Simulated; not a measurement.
# Sm2F: from a guess to a relaxed structure

The task: take a trial cell of Sm2F to zero force and stress.

Method: DFT PBE, scalar-relativistic, plane waves, PAW; 4f electrons in the core of a trivalent norm-conserving potential.

2 further runs of the same task are left out: 1 that didn't finish, 1 set aside as unsound or not needed. Runs told in other sessions of the task aren't counted.

### 1 The system as given

The structure is cubic, space group F-43m (No. 216). Conventional cell: a = 6.275 Å, b = 6.275 Å, c = 6.275 Å, α = 90.00°, β = 90.00°, γ = 90.00°. Around Sm (site symmetry -43m) lie 4 Sm at 2.72 Å and 4 F at 2.72 Å. Sm (site symmetry -43m) has 4 Sm at 2.72 Å in its first shell of neighbours. F (site symmetry -43m) is surrounded by 4 Sm at 2.72 Å.

As a file:

```cif
data_structure
_symmetry_space_group_name_H-M 'F-43m'
_symmetry_Int_Tables_number 216
_cell_length_a 6.2752
_cell_length_b 6.2752
_cell_length_c 6.2752
_cell_angle_alpha 90.000
_cell_angle_beta 90.000
_cell_angle_gamma 90.000
_cell_volume 247.10
loop_
_atom_site_label
_atom_site_type_symbol
_atom_site_symmetry_multiplicity
_atom_site_Wyckoff_symbol
_atom_site_fract_x
_atom_site_fract_y
_atom_site_fract_z
_atom_site_occupancy
Sm1 Sm 4 d 0.25000 0.25000 0.75000 1
Sm2 Sm 4 b 0.50000 0.00000 0.00000 1
F1 F 4 a 0.00000 0.00000 0.00000 1
```

The cell is invented: species swapped into a database cell of Cu2Se (F-43m, No. 216), with Sm on the Cu sites and F on the Se sites. Lengths come from tabulated atomic sizes and are only a guess.

### 2 Probe: one point on a coarse mesh

input.yaml

```yaml
crystal:
  lattice:
    - [0.0, 3.13758588, 3.13758588]
    - [3.13758588, 0.0, 3.13758588]
    - [3.13758588, 3.13758588, 0.0]
  atoms:
    - { symbol: Sm, position: [0.25, 0.25, 0.25] }
    - { symbol: Sm, position: [0.5, 0.5, 0.5] }
    - { symbol: F, position: [0.0, 0.0, 0.0] }
basis:
  ecutwfc: 690
kpoints:
  mp_grid: { grid: [6, 6, 6] }
hamiltonian:
  xc: pbe
  pseudopotentials:
    kind: paw
    paw: { Sm: "pseudopotentials/pbe/nc/lanthanide_3plus/Sm.nc.paw" }
scf:
  occupations: { method: gaussian, width: 0.1 }
  lower_state_search: "off"
output:
  forces: true
  stress: true
  eigenvalues: true
```

Run with:

```bash
dft run input.yaml --threads 1 --pin off --max-ram 2560MiB --backend cpu --events-out ev --progress --plain --runs-dir out
```

Standard output (excerpt; [...] marks lines left out):

```text
Warning: RAYON_NUM_THREADS=1 ignored (pool sized by the plan → 1); use --threads N
Sm: read from a norm-conserving record beside PAW files; such a site has no one-centre terms, and under a hybrid no exact exchange with its core (scaled_semilocal), whatever hamiltonian.pseudopotentials.frozen_core_exchange says
[...]
Pseudopotentials: kind: paw
Pseudopotential: Sm, nc, valence charge 11, recommended cutoff 680.284656 eV (normal), <dir>
Pseudopotential: F, paw, valence charge 7, recommended cutoff 420 eV (normal), F.paw
Functional definition: PBE
[...]
Crystal: 3 atoms, lattice volume = 61.776 Å³
Basis set: ecut = 690 eV, 2637 PW (Γ), exchange–correlation on 80×80×80 points (8 copies of the dense FFT grid, shifted against one another)
Bands: 19, of which v1, the nominal top of the filled ones, is band 15 counted from 1 (14 counted from 0)
Symmetry: 24 space group operations
Space group: F-43m (ITA 216), of the structure as read, at distance tolerance 4.0e-5 Å
k-points: 16 of 216 (time reversal used)
[...]
SCF iter   1: F=—  HF=-3016.002365 eV  |F-HF|=—  |Δ(HF+E_count)|=         —  Δρ=5.62e-1  dr2=2.61e2  ethr=3.10e-3  ⟨swp⟩=6.0  Hψ=1657  notcnv=0
[...]
SCF iter  12: F=-2985.467968 eV  HF=-2985.467968 eV  |F-HF|=5.44e-8  |Δ(HF+E_count)|=   4.46e-9  Δρ=9.11e-6  dr2=5.88e-8  ethr=3.34e-10  ⟨swp⟩=3.9  Hψ=1288  notcnv=0
[...]
SCF converged after 12 iterations
Free energy (F): -2985.467968 eV
[...]
E sigma→0 (E₀):  -2985.462800 eV
Entropy (-TS):   -0.010334 eV (-3.445 meV/atom)
Fermi energy:    12.736471 eV
[...]
--- Forces (eV/Å), atoms counted from 1 ---
  atom   1  Sm    -0.00000000    -0.00000000    -0.00000000
  atom   2  Sm    -0.00000000     0.00000000    -0.00000000
  atom   3  F      0.00000000    -0.00000000    -0.00000000
[...]
--- Stress (GPa, compression-positive) ---
        8.280794       0.000000       0.000000
        0.000000       8.280794       0.000000
        0.000000       0.000000       8.280794
  P = ⅓ Tr σ = 8.2808 GPa (82.808 kbar)
--- Band table (eV; the first three rows and the last of 16) ---
  k-point 0: bands = ["-29.2878", "-27.9517", "-11.4826", "-9.2586", "-9.2586", "-9.2586", "-7.2728", "-7.2728", "-7.2728", "6.6615", "6.6615", "6.6615", "10.5507", "11.5837", "11.5837", "14.1333", "14.1333", "14.1333", "16.9384"]
[...]
```

It took 17 s on 1 thread of AMD EPYC (Zen 3), shared host; peak memory 0.32 GiB.

Read-out: pressure 8.3 GPa, largest force 0.00 eV/Å, gap on this mesh none (metal). A cheap, loose relaxation comes first.

### 3 Rough relaxation on the coarse mesh

input.yaml: that of step 2 with these lines changed.

```diff
@@ -25 +25,6 @@
   eigenvalues: true
+relax:
+  adjacent_minimum: "off"
+  f_tol: 0.04
+  max_steps: 70
+  cell: { stress_tol: 0.4 }
```

Run with:

```bash
dft run input.yaml --threads 1 --pin off --max-ram 2560MiB --backend cpu --events-out ev --progress --plain --runs-dir out
```

Standard output:

```text
Warning: RAYON_NUM_THREADS=1 ignored (pool sized by the plan → 1); use --threads N
Sm: read from a norm-conserving record beside PAW files; such a site has no one-centre terms, and under a hybrid no exact exchange with its core (scaled_semilocal), whatever hamiltonian.pseudopotentials.frozen_core_exchange says
Engine: dft, x86_64-unknown-linux-gnu
[... 4 set-up lines as earlier in the session ...]
  parameter kappa = 0.804
  parameter beta = 0.06672455060314922
  exchange = pbe_x(kappa = kappa, mu = beta*pi^2/3)
  correlation = pbe_c(beta = beta)
Crystal: 3 atoms, lattice volume = 61.776 Å³
Basis set: ecut = 690 eV, 2637 PW (Γ), exchange–correlation on 80×80×80 points (8 copies of the dense FFT grid, shifted against one another)
Bands: 19, of which v1, the nominal top of the filled ones, is band 15 counted from 1 (14 counted from 0)
[... 2 set-up lines as earlier in the session ...]
k-points: 16 of 216 (time reversal used)
Non-local potential: Sm, projectors of the file, l = 0: 2, l = 1: 2, l = 2: 2, l = 3: 1
Non-local potential: F, projectors of the file, l = 0: 2, l = 1: 2, l = 2: 1
PAW form: soft (Blöchl's): semilocal exchange-correlation on the pseudo side does not see the compensation charge
PAW one-centre angular grid: F, 110 points (default); XC on 64 Gauss nodes
Initial density: superposition of atomic densities (chi_scale 0.1, normalization cell, long waves kept (reshape's long-wave potential 0.00 eV rms))
Initial wavefunctions: pseudopotential atomic-orbital guess
Functional: x = pbe(κ = 0.804, μ = 0.2195149727645171), c = pbe(β = 0.06672455060314922)
SCF iter   1: F=—  HF=-3016.002365 eV  |F-HF|=—  |Δ(HF+E_count)|=         —  Δρ=5.62e-1  dr2=2.61e2  ethr=3.10e-3  ⟨swp⟩=6.0  Hψ=1657  notcnv=0
preconditioner: auto → none  [insulator: Δε(μ)=0.165 eV  Ē_g=5.645 eV  σ=0.100 eV  W_gap=0.53  n_scr=14 (ndim 8)  ℏωp=17.0 eV  f_vac=0.000  D(μ)=2.82/eV (n_scr^D=26)  ε∞_Penn≈10.1]
SCF iter   2: F=—  HF=-3065.504236 eV  |F-HF|=—  |Δ(HF+E_count)|=    4.95e1  Δρ=5.72e-1  dr2=1.67e2  ethr=3.10e-3  ⟨swp⟩=6.9  Hψ=1853  notcnv=0  defer=1
SCF iter   3: F=—  HF=-3000.204635 eV  |F-HF|=—  |Δ(HF+E_count)|=    6.53e1  Δρ=2.50e-1  dr2=3.74e1  ethr=3.10e-3  ⟨swp⟩=6.6  Hψ=1365  notcnv=0  defer=4
SCF iter   4: F=—  HF=-2985.986237 eV  |F-HF|=—  |Δ(HF+E_count)|=    1.42e1  Δρ=3.39e-2  dr2=1.52e0  ethr=3.10e-3  ⟨swp⟩=5.8  Hψ=1098  notcnv=0  defer=4
SCF iter   5: F=—  HF=-2986.549981 eV  |F-HF|=—  |Δ(HF+E_count)|=   5.64e-1  Δρ=6.59e-2  dr2=3.54e0  ethr=3.10e-3  ⟨swp⟩=2.4  Hψ=705  notcnv=0  defer=2  recentre
SCF iter   6: F=—  HF=-2985.488525 eV  |F-HF|=—  |Δ(HF+E_count)|=    1.06e0  Δρ=8.22e-3  dr2=6.89e-2  ethr=3.10e-3  ⟨swp⟩=3.8  Hψ=780  notcnv=0  defer=2
SCF iter   7: F=—  HF=-2985.489576 eV  |F-HF|=—  |Δ(HF+E_count)|=   1.05e-3  Δρ=1.25e-2  dr2=9.80e-2  ethr=2.37e-4  ⟨swp⟩=4.1  Hψ=751  notcnv=0  defer=3
SCF iter   8: F=—  HF=-2985.468029 eV  |F-HF|=—  |Δ(HF+E_count)|=   2.15e-2  Δρ=1.35e-3  dr2=6.36e-4  ethr=2.37e-4  ⟨swp⟩=2.7  Hψ=598  notcnv=0  defer=1
SCF iter   9: F=—  HF=-2985.468284 eV  |F-HF|=—  |Δ(HF+E_count)|=   2.55e-4  Δρ=1.35e-3  dr2=1.33e-3  ethr=2.19e-6  ⟨swp⟩=2.2  Hψ=555  notcnv=0  defer=1
SCF iter  10: F=—  HF=-2985.467968 eV  |F-HF|=—  |Δ(HF+E_count)|=   3.16e-4  Δρ=3.03e-5  dr2=7.02e-7  ethr=2.19e-6  ⟨swp⟩=2.0  Hψ=501  notcnv=0  defer=1
SCF iter  11: F=—  HF=-2985.467968 eV  |F-HF|=—  |Δ(HF+E_count)|=   4.62e-7  Δρ=1.05e-5  dr2=9.69e-8  ethr=3.45e-10  ⟨swp⟩=11.5  Hψ=2263  notcnv=0
SCF iter  12: F=-2985.467968 eV  HF=-2985.467968 eV  |F-HF|=5.44e-8  |Δ(HF+E_count)|=   4.46e-9  Δρ=9.11e-6  dr2=5.88e-8  ethr=3.34e-10  ⟨swp⟩=3.9  Hψ=1288  notcnv=0
SCF 1 converged in 12 iterations: F = -2985.467968 eV  dr2 = 5.88e-8
relax step   1: F+E_penalty+E_count = -2985.46796772 eV  Δ(F+E_penalty+E_count) = +0.000e0 eV  max|allowed force component| = 5.166e-17 eV/Å  Δτ_max = 0.0000 Å  P = +8.281 GPa  Ω = 61.776 Å³  (12 SCF iters, dr2 threshold 1.00e-7 eV, accepted)
Crystal: 3 atoms, lattice volume = 71.258 Å³
Basis set: ecut = 690 eV, 2891 PW (Γ), exchange–correlation on 80×80×80 points (8 copies of the dense FFT grid, shifted against one another)
Initial density: handed on by an earlier stage of this run
Initial wavefunctions: those handed on with the density
SCF iter   1: F=—  HF=-2985.983118 eV  |F-HF|=—  |Δ(HF+E_count)|=         —  Δρ=3.25e-2  dr2=1.07e0  ethr=3.10e-3  ⟨swp⟩=8.6  Hψ=1870  notcnv=0
preconditioner: auto → Kerker (q_TF=auto, 2.349 Å⁻¹)  [metal: Δε(μ)=0.141 eV  Ē_g=5.319 eV  σ=0.100 eV  W_gap=0.48  n_scr=14 (ndim 8)  ℏωp=14.6 eV  f_vac=0.000  D(μ)=2.15/eV (n_scr^D=14)]
SCF iter   2: F=—  HF=-2985.745728 eV  |F-HF|=—  |Δ(HF+E_count)|=   2.37e-1  Δρ=1.58e-2  dr2=1.54e-1  ethr=3.10e-3  ⟨swp⟩=2.0  Hψ=623  notcnv=0
preconditioner: auto → none  [insulator: Δε(μ)=0.230 eV  Ē_g=4.745 eV  σ=0.100 eV  W_gap=0.55  n_scr=14 (ndim 8)  ℏωp=14.6 eV  f_vac=0.000  D(μ)=2.27/eV (n_scr^D=14)  ε∞_Penn≈10.5]
SCF iter   3: F=—  HF=-2985.684585 eV  |F-HF|=—  |Δ(HF+E_count)|=   6.11e-2  Δρ=5.21e-3  dr2=1.65e-2  ethr=5.32e-4  ⟨swp⟩=2.1  Hψ=639  notcnv=0  defer=1
SCF iter   4: F=—  HF=-2985.678441 eV  |F-HF|=—  |Δ(HF+E_count)|=   6.14e-3  Δρ=7.32e-4  dr2=5.90e-4  ethr=5.69e-5  ⟨swp⟩=2.0  Hψ=473  notcnv=0  defer=1
SCF iter   5: F=—  HF=-2985.678385 eV  |F-HF|=—  |Δ(HF+E_count)|=   5.57e-5  Δρ=3.50e-4  dr2=1.37e-4  ethr=2.03e-6  ⟨swp⟩=2.5  Hψ=527  notcnv=0  defer=1
SCF iter   6: F=—  HF=-2985.678354 eV  |F-HF|=—  |Δ(HF+E_count)|=   3.10e-5  Δρ=1.50e-4  dr2=7.94e-6  ethr=4.74e-7  ⟨swp⟩=2.4  Hψ=487  notcnv=0  defer=1
SCF iter   7: F=—  HF=-2985.678356 eV  |F-HF|=—  |Δ(HF+E_count)|=   2.32e-6  Δρ=2.39e-5  dr2=3.13e-7  ethr=1.03e-9  ⟨swp⟩=6.6  Hψ=1939  notcnv=0
SCF iter   8: F=-2985.678356 eV  HF=-2985.678356 eV  |F-HF|=6.42e-9  |Δ(HF+E_count)|=   2.90e-8  Δρ=3.37e-6  dr2=9.26e-9  ethr=1.03e-9  ⟨swp⟩=5.2  Hψ=1182  notcnv=0
SCF 2 converged in 8 iterations: F = -2985.678356 eV  dr2 = 9.26e-9
relax step   2: F+E_penalty+E_count = -2985.67835631 eV  Δ(F+E_penalty+E_count) = -2.104e-1 eV  max|allowed force component| = 8.625e-18 eV/Å  Δτ_max = 0.0000 Å  P = +0.094 GPa  Ω = 71.258 Å³  energy of the carried Pulay correction = -2.974e-4 eV  (8 SCF iters, dr2 threshold 3.00e-7 eV, accepted)
Initial wavefunctions: pseudopotential atomic-orbital guess (no wavefunctions were taken with the density)
iter 1 solved again at ethr=3.96e-8 eV; its pass at ethr=3.10e-3 eV (dr2=1.15e-5 eV) is discarded
SCF iter   1: F=—  HF=-2985.680240 eV  |F-HF|=—  |Δ(HF+E_count)|=         —  Δρ=1.84e-4  dr2=1.32e-6  ethr=3.96e-8  ⟨swp⟩=5.4  Hψ=2756  notcnv=0
preconditioner: auto → none  [insulator: Δε(μ)=0.262 eV  Ē_g=4.567 eV  σ=0.100 eV  W_gap=0.60  n_scr=14 (ndim 8)  ℏωp=14.6 eV  f_vac=0.000  D(μ)=2.49/eV (n_scr^D=14)  ε∞_Penn≈11.2]
SCF iter   2: F=—  HF=-2985.680285 eV  |F-HF|=—  |Δ(HF+E_count)|=   4.58e-5  Δρ=9.27e-5  dr2=3.24e-7  ethr=4.57e-9  ⟨swp⟩=2.5  Hψ=542  notcnv=0
SCF iter   3: F=—  HF=-2985.680301 eV  |F-HF|=—  |Δ(HF+E_count)|=   1.60e-5  Δρ=4.29e-6  dr2=9.61e-9  ethr=1.12e-9  ⟨swp⟩=2.0  Hψ=538  notcnv=0
iter 4 did not close the SCF: its close was put off for the readings that it lacked (scf_convergence_deferred on its scf_iter line)
SCF iter   4: F=-2985.680301 eV  HF=-2985.680301 eV  |F-HF|=5.91e-11  |Δ(HF+E_count)|=   4.18e-9  Δρ=9.39e-7  dr2=4.12e-10  ethr=3.31e-11  ⟨swp⟩=2.9  Hψ=545  notcnv=0
iter 5 did not close the SCF: its close was put off for the readings that it lacked (scf_convergence_deferred on its scf_iter line)
SCF iter   5: F=-2985.680301 eV  HF=-2985.680301 eV  |F-HF|=5.28e-11  |Δ(HF+E_count)|=  1.70e-10  Δρ=3.17e-7  dr2=9.52e-11  ethr=1.42e-12  ⟨swp⟩=2.2  Hψ=507  notcnv=0
SCF iter   6: F=-2985.680301 eV  HF=-2985.680301 eV  |F-HF|=8.64e-12  |Δ(HF+E_count)|=  8.64e-12  Δρ=1.01e-7  dr2=2.15e-12  ethr=1.00e-12  ⟨swp⟩=3.0  Hψ=1051  notcnv=0
SCF 3 converged in 6 iterations: F = -2985.680301 eV  dr2 = 2.15e-12
relax step   3: F+E_penalty+E_count = -2985.68030136 eV  Δ(F+E_penalty+E_count) = -1.945e-3 eV  max|allowed force component| = 1.446e-17 eV/Å  Δτ_max = 0.0000 Å  P = +0.173 GPa  Ω = 71.258 Å³  stress off target by 1.73e-1 GPa  SCF on the basis re-selected at this cell (its energy is not comparable with the rows above)  (6 SCF iters)
basis re-selected at this cell: Δ(F+E_penalty+E_count) = -1.945e-3 eV, ΔP = +0.079 GPa vs the last step (what re-selecting the basis moved, of the pressure what is left beyond the Pulay correction that the steps carried, after the strain that the cell walked since its last selection, with what the two solves' SCF thresholds leave and, on support functions, any second-order correction that the steps lacked; it is no measure of the basis error at this ecutwfc). This SCF's stress stands 1.73e-1 GPa from its target on what of the cell is left free (relax.cell.stress_tol is 4.00e-1 GPa) and its largest allowed force component is 1.45e-17 eV/Å (relax.f_tol is 4.00e-2 eV/Å): within both
SCF converged after 6 iterations
Free energy (F): -2985.680301 eV
Harris-Foulkes:  -2985.680301 eV  (|F-HF|=8.64e-12)
Internal energy: -2985.667856 eV  (E = F + TS)
E sigma→0 (E₀):  -2985.674079 eV
Entropy (-TS):   -0.012445 eV (-4.148 meV/atom)
Fermi energy:    10.749415 eV
--- Per-component energies (eV) ---
  E_band       = -191.130071
  E_kinetic    = 736.769548
  E_local      = -1567.983979  (includes V_loc(G=0)·N_el)
  E_nonlocal   = 138.279446
  E_hartree    = 523.478057
  E_xc         = -625.851898
  E_vxc        = -480.056515  (∫ρ·V_xc dr)
  E_paw        = -199.706705  (= ΣΔE_a)
  E_vpaw       = -65.094891  (= ΣTr[D̂ρ^β])
  E_aug_tail   = 0.000186  (compensation charges beyond the density's cutoff)
  E_ewald      = -1990.652512
  E_smearing   = -0.012445  (= −TS)
  E_closure    = -0.000000  (closes the sum)
  Σ components = -2985.680301   (vs F -2985.680301, Δ=0.00e0)
--- Forces (eV/Å), atoms counted from 1 ---
  atom   1  Sm    -0.00000000     0.00000000     0.00000000
  atom   2  Sm     0.00000000     0.00000000    -0.00000000
  atom   3  F      0.00000000    -0.00000000     0.00000000
  max |Σ_I F_I| component: 1.23e-17 eV/Å
--- Stress (GPa, compression-positive) ---
        0.173115       0.000000       0.000000
        0.000000       0.173115      -0.000000
        0.000000      -0.000000       0.173115
  P = ⅓ Tr σ = 0.1731 GPa (1.731 kbar)
--- Band table (eV; the first three rows and the last of 16) ---
  k-point 0: bands = ["-31.2078", "-30.3524", "-12.8707", "-11.0822", "-11.0822", "-11.0822", "-9.5902", "-9.5902", "-9.5902", "5.2921", "5.2921", "5.2921", "8.2965", "9.8825", "9.8825", "11.7809", "11.7809", "11.7809", "14.2048"]
  k-point 1: bands = ["-31.1679", "-30.3973", "-12.8895", "-11.1339", "-11.1339", "-11.0776", "-9.5567", "-9.5277", "-9.5277", "5.2051", "5.2564", "5.2564", "8.8849", "10.0242", "10.0242", "11.4390", "11.8641", "11.8641", "13.7640"]
  k-point 2: bands = ["-31.0701", "-30.5052", "-12.9388", "-11.2266", "-11.2266", "-11.0304", "-9.5184", "-9.4134", "-9.4134", "5.1247", "5.2039", "5.2039", "9.9603", "10.3441", "10.3441", "11.2168", "11.7552", "11.7552", "12.9407"]
  k-point 15: bands = ["-30.8014", "-30.7855", "-12.9782", "-11.4689", "-11.3745", "-10.3344", "-10.2917", "-9.1300", "-9.1091", "5.1818", "5.3233", "5.3398", "9.4459", "9.9296", "11.1635", "11.2870", "12.6125", "12.6436", "12.9140"]
--- Relaxed structure (2 steps of the walk, 2 accepted, 1 SCFs on fresh bases) ---
  F+E_penalty+E_count = -2985.68030136 eV   max|allowed force component| = 1.446e-17 eV/Å   (the final SCF, on the basis selected at the relaxed cell)
  cell:  # Å, volume = 71.2579 Å³
    - [-1.7101342385405823e-33, 3.2905431916500003, 3.2905431916500003]
    - [3.2905431916500003, -6.241830740297096e-34, 3.2905431916500003]
    - [3.2905431916500003, 3.2905431916500003, 4.4266044535780436e-34]
  atoms:
    - { symbol: Sm, position: [0.24999999999999997, 0.24999999999999997, 0.24999999999999997] }
    - { symbol: Sm, position: [0.49999999999999994, 0.49999999999999994, 0.49999999999999994] }
    - { symbol: F, position: [-4.38203141096633e-34, 4.484335646241808e-34, 4.791248352068243e-34] }
```

Run time: 46 s. Hardware: 1 thread of AMD EPYC (Zen 3), shared host; peak memory 0.34 GiB.

The steps of the relaxation:

| step | E - E(step 1) (eV/cell) | largest force component (eV/Å) | pressure (GPa) | volume (Å³) |
| --- | --- | --- | --- | --- |
| 1 | 0.0000 | 0.0000 | 8.28 | 61.78 |
| 2 | -0.2104 | 0.0000 | 0.09 | 71.26 |
| 3 | -0.2123 | 0.0000 | 0.17 | 71.26 |

Step 1 is the start. Step 3 repeats the geometry before it on a plane-wave basis chosen anew for that cell, so its energy need not be comparable with the rows above.

Lengths and angles in the start's conventional setting:

|  | before | after | change |
| --- | --- | --- | --- |
| a (Å) | 6.275 | 6.581 | +4.9 % |
| b (Å) | 6.275 | 6.581 | +4.9 % |
| c (Å) | 6.275 | 6.581 | +4.9 % |
| volume (Å³/atom) | 20.59 | 23.75 | +15.3 % |
| shortest distance (Å) | 2.717 | 2.850 | +4.9 % |
| space group (0.01 Å) | F-43m | F-43m | same |

The run keeps the 24 symmetry operations of the start, so it could not have lowered the symmetry.

### 4 Relaxation on the finer mesh

The end of the coarse run is made exact in the group found at a tolerance of 0.06 Å and reduced to its primitive cell.

input.yaml

```yaml
crystal:
  lattice:
    - [0.0, 3.2905431917, 3.2905431917]
    - [3.2905431917, 0.0, 3.2905431917]
    - [3.2905431917, 3.2905431917, 0.0]
  atoms:
    - { symbol: Sm, position: [0.75, 0.75, 0.75] }
    - { symbol: Sm, position: [0.5, 0.5, 0.5] }
    - { symbol: F, position: [0.0, 0.0, 0.0] }
basis:
  ecutwfc: 690
kpoints:
  mp_grid: { grid: [12, 12, 12] }
hamiltonian:
  xc: pbe
  pseudopotentials:
    kind: paw
    paw: { Sm: "pseudopotentials/pbe/nc/lanthanide_3plus/Sm.nc.paw" }
scf:
  occupations: { method: gaussian, width: 0.1 }
output:
  forces: true
  stress: true
  eigenvalues: true
relax:
  adjacent_minimum: "off"
  f_tol: 0.01
  max_steps: 80
  cell: { stress_tol: 0.05 }
```

Run with:

```bash
dft run input.yaml --threads 1 --pin off --max-ram 2560MiB --backend cpu --events-out ev --progress --plain --runs-dir out
```

Standard output (excerpt; [...] marks lines left out):

```text
Warning: RAYON_NUM_THREADS=1 ignored (pool sized by the plan → 1); use --threads N
Sm: read from a norm-conserving record beside PAW files; such a site has no one-centre terms, and under a hybrid no exact exchange with its core (scaled_semilocal), whatever hamiltonian.pseudopotentials.frozen_core_exchange says
[...]
[... 4 set-up lines as earlier in the session ...]
[...]
Crystal: 3 atoms, lattice volume = 71.258 Å³
Basis set: ecut = 690 eV, 2891 PW (Γ), exchange–correlation on 80×80×80 points (8 copies of the dense FFT grid, shifted against one another)
Bands: 19, of which v1, the nominal top of the filled ones, is band 15 counted from 1 (14 counted from 0)
[... 1 set-up line as earlier in the session ...]
[...]
        0.000000      -0.031998      -0.000000
        0.000000      -0.000000      -0.031998
  P = ⅓ Tr σ = -0.0320 GPa (-0.320 kbar)
--- Band table (eV; the first three rows and the last of 72) ---
  k-point 0: bands = ["-31.2790", "-30.4395", "-12.9277", "-11.1495", "-11.1495", "-11.1495", "-9.6757", "-9.6757", "-9.6757", "5.2368", "5.2368", "5.2368", "8.2111", "9.8190", "9.8190", "11.6928", "11.6928", "11.6928", "14.1039"]
[...]
--- Relaxed structure (2 steps of the walk, 2 accepted, 1 SCFs on fresh bases) ---
  F+E_penalty+E_count = -2985.67905990 eV   max|allowed force component| = 1.677e-17 eV/Å   (the final SCF, on the basis selected at the relaxed cell)
  cell:  # Å, volume = 71.6793 Å³
    - [-4.8406034312508105e-34, 3.297017924330595, 3.297017924330595]
    - [3.297017924330595, 8.916901057567282e-34, 3.297017924330595]
    - [3.297017924330595, 3.297017924330595, 7.643058049343384e-34]
  atoms:
    - { symbol: Sm, position: [0.75, 0.75, 0.75] }
    - { symbol: Sm, position: [0.5, 0.5, 0.5] }
    - { symbol: F, position: [5.865117659923413e-34, -4.531951622186145e-34, -4.0767241946661005e-34] }
```

Wall time 3.4 min (1 thread of AMD EPYC (Zen 3), shared host); peak memory 0.47 GiB.

Step by step:

```csv
step,E - E(step 1) (eV/cell),largest force component (eV/Å),pressure (GPa),volume (Å³)
1,0.0000,0.0000,0.18,71.26
2,-0.0002,0.0000,-0.03,71.68
3,-0.0002,0.0000,-0.03,71.68
```

Step 1 is the start. Step 3 repeats the geometry before it on a plane-wave basis chosen anew for that cell, so its energy need not be comparable with the rows above.

Lengths and angles in the start's conventional setting:

|  | before | after | change |
| --- | --- | --- | --- |
| a (Å) | 6.581 | 6.594 | +0.2 % |
| b (Å) | 6.581 | 6.594 | +0.2 % |
| c (Å) | 6.581 | 6.594 | +0.2 % |
| volume (Å³/atom) | 23.75 | 23.89 | +0.6 % |
| shortest distance (Å) | 2.850 | 2.855 | +0.2 % |
| space group (0.01 Å) | F-43m | F-43m | same |

The run keeps the 24 symmetry operations of the start, so it could not have lowered the symmetry.

### 5 Summary of results

| quantity | value |
| --- | --- |
| symmetry at the end (tolerance 0.05 Å) | space group F-43m (No. 216) |
| conventional cell | a = 6.594 Å, b = 6.594 Å, c = 6.594 Å, α = 90.00°, β = 90.00°, γ = 90.00° |
| volume | 23.89 Å³/atom |
| energy over the elements (uncorrected; H, N, O, F and Cl as molecules) | +0.13 eV/atom |
| gap on the mesh | none (metal) |

The space group F-43m (No. 216) is kept, and the volume per atom grows by 16.0 % from the first guess. The formation energy is positive, so the separate elements lie lower. No finished test with a distortion of lower symmetry is shown, so the end may be a saddle point. Spin-orbit coupling is left out for Sm. The final runs have no spin polarisation, so a magnetic state may lie lower. The lanthanide's 4f electrons sit in the core of its potential, so it is trivalent by construction and shows no f bands or moments.

